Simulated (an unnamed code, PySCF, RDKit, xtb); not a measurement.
# Solving C2H7GaMg, step by step

Only the formula C2H7GaMg is given. Aim: find the structure of lowest free energy at 298.15 K, then its properties.

Plan: many cheap relaxations first (GFN2-xTB), then density-functional screening, relaxation at PBE0-D3(BJ)/def2-SVP, vibrations and a final energy. The numbers are computed, not measured.

7 further runs of the same task are left out: 7 set aside as unsound or not needed.

## 1. Candidates

A program enumerates the bonding patterns with one Lewis structure each (two rings at most, one unusual centre or charged pair), with their diastereomers. O–O, O–halogen and N–halogen bonds and N–N–N chains are not drawn. That gives 13 candidates.

| label | SMILES | spin |
| --- | --- | --- |
| c054 | C[CH2][Ga+][MgH2-] | singlet |
| c142 | [CH2+][Mg-]([CH3])[GaH2] | singlet |
| c190 | [CH3][Mg][CH2][GaH2] | singlet |
| c386 | [CH3][MgH-][Ga+][CH3] | singlet |
| c424 | [CH3][Ga]([CH3])[MgH] | singlet |
| c634 | [CH3][Mg][GaH][CH3] | singlet |
| c650 | C[CH2][Mg][GaH2] | singlet |
| c757 | C[C@H]([MgH])[GaH2] | singlet |
| c817 | [CH3][Mg-]([CH3])[GaH+] | singlet |
| c828 | C[CH2][GaH][MgH] | singlet |
| c942 | [MgH][CH2][CH2][GaH2] | singlet |
| c944 | C[CH2][MgH-][GaH+] | singlet |
| c972 | [CH3][GaH][CH2][MgH] | singlet |

Candidates are built by distance geometry, with a force field where one applies, in up to four conformers (letters a to d). 10 starts with atoms placed at random are added, to find patterns that the rules miss.

**Question.** With final energies at CCSD(T)/def2-SVP + MP2/def2-TZVPP - MP2/def2-SVP, which structure will this search put lowest in free energy, and by what margin?

| quantity | value |
| --- | --- |
| lowest structure found | [CH3][Ga]([CH3])[MgH], singlet, C2 |
| next finalist | [CH3][GaH][CH2][MgH], singlet, 4.2 kcal/mol higher in G |
| share at equilibrium, among the finalists | 99.9 % |
| harmonic wavenumbers, lowest and highest (PBE0-D3(BJ)/def2-SVP) | 27 and 3166 cm⁻¹ |
| rotational constants, same geometry | 0.1812, 0.07328, 0.05321 cm⁻¹ |
| dipole moment (PBE0/def2-TZVPD) | 0.61 D |
| HOMO energy (PBE0/def2-TZVPD) | -5.88 eV |
| LUMO energy (PBE0/def2-TZVPD) | -1.81 eV |
| HOMO–LUMO gap (PBE0/def2-TZVPD) | 4.07 eV |
| lowest excitation (TD-B3LYP/def2-SVPD) | 2.95 eV (f = 0.025) |
| strongest of the states computed, same level | 5.41 eV (f = 0.419) |
| lowest triplet excitation, same level, Tamm-Dancoff | 2.21 eV |
| vertical ionisation energy | 7.64 eV |
| vertical electron affinity | 0.50 eV |
| vertical triplet less singlet | +2.14 eV |

The lowest structure found is `[CH3][Ga]([CH3])[MgH]`. The margin of 4.2 kcal/mol over the next finalist is beyond the usual error of the last level; it says nothing of structures that weren't ranked. r2SCAN-D4/def2-SVP, PBE0-D3(BJ)/def2-SVP, HF/def2-SVP and MP2/def2-SVP already put its bonding pattern lowest among the structures in one piece. 2 minima inside the window were never screened. Lowest found is not proven lowest: the search is finite, and each finalist counts with one conformer. Patterns outside the rules of the enumeration were met only by chance. Bonds to the alkali or alkaline-earth atom are largely ionic, and its place along soft bends is ill-defined.
